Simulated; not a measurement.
# BePd3: a trial structure relaxed, part 4 of 4

Where does BePd3 go from the start given, TiAl3 (D0_22) type (I4/mmm, No. 139)?

DFT PBE, scalar-relativistic, plane waves, PAW.

### Step 5. Variant: dispersion d3bj

Contents of input.yaml:

```yaml
crystal:
  lattice:
    - [-1.9202931321, 1.9202931321, 3.7681475759]
    - [1.9202931321, -1.9202931321, 3.7681475759]
    - [1.9202931321, 1.9202931321, -3.7681475759]
  atoms:
    - { symbol: Be, position: [0.0, 0.0, 0.0] }
    - { symbol: Pd, position: [0.5, 0.5, 0.0] }
    - { symbol: Pd, position: [0.25, 0.75, 0.5] }
    - { symbol: Pd, position: [0.75, 0.25, 0.5] }
basis:
  ecutwfc: 420
kpoints:
  mp_grid: { grid: [16, 16, 16] }
hamiltonian:
  xc: pbe
  dispersion: d3bj
scf:
  occupations: { method: gaussian, width: 0.1 }
output:
  forces: true
  eigenvalues: true
  stress: true
```

The run is started by

```sh
$ dft run input.yaml --threads 1 --pin off --max-ram 2560MiB --backend cpu --events-out ev --progress --plain --runs-dir out
```

The log of the run, cut to the lines that bear on the results:

```text
Warning: RAYON_NUM_THREADS=1 ignored (pool sized by the plan → 1); use --threads N
[...]
Pseudopotentials: kind: paw
Pseudopotential: Be, paw, valence charge 2, recommended cutoff 420 eV (normal), Be.paw
Pseudopotential: Pd, paw, valence charge 18, recommended cutoff 420 eV (normal), Pd.paw
Functional definition: PBE
[...]
Crystal: 4 atoms, lattice volume = 55.581 Å³
[...]
--- Forces (eV/Å), atoms counted from 1 ---
  atom   1  Be    -0.00000000     0.00000000    -0.00000000
  atom   2  Pd    -0.00000000    -0.00000000    -0.00000000
  atom   3  Pd     0.00000000    -0.00000000     0.00000000
  atom   4  Pd     0.00000000    -0.00000000     0.00000000
[...]
--- Stress (GPa, compression-positive) ---
       -6.602697       0.000000      -0.000000
        0.000000      -6.602697      -0.000000
       -0.000000       0.000000      -6.620069
  P = ⅓ Tr σ = -6.6085 GPa (-66.085 kbar)
--- Band table (eV; the first three rows and the last of 349) ---
[...]
```

Run time: 33 s. Hardware: 1 thread of Intel Xeon Platinum 8259CL at 2.50GHz (Skylake/Cascade Lake), shared host; peak memory 0.73 GiB.

```
    run     ending                                     energy change  pressure (GPa)  gap (eV)  force (eV/Å)  cycles     time
 step 4  converged                                                 0             0.0      0.00          0.00       -  4.2 min
variant  converged  -553.5 meV/atom (offset of the dispersion model)            -6.6      0.00          0.00       7     33 s
```

Changing the dispersion term moves the energy by -553.5 meV/atom, and the pressure goes from 0.0 to -6.6 GPa. The dispersion term adds attraction between atoms and pulls the pressure down.

### Step 6. Results

This closing draws on all 4 parts. Changes of volume or cell count from the first structure of part 1.

Formation energies count from the elements, computed with the same settings in runs not shown here.

```
                          quantity                                                                      value
               cell (conventional)  a = 3.841 Å, b = 3.841 Å, c = 7.536 Å, α = 90.00°, β = 90.00°, γ = 90.00°
                       space group                                                           I4/mmm (No. 139)
                            volume                                                              13.90 Å³/atom
                   gap on the mesh                                                               none (metal)
formation energy from the elements                                                             -0.167 eV/atom
```

What this shows: The space group stayed I4/mmm, and from the first guess the volume went from 13.17 to 13.90 Å³/atom. With -0.17 eV/atom it lies under the elements, which doesn't yet make it stable against other compounds of them.
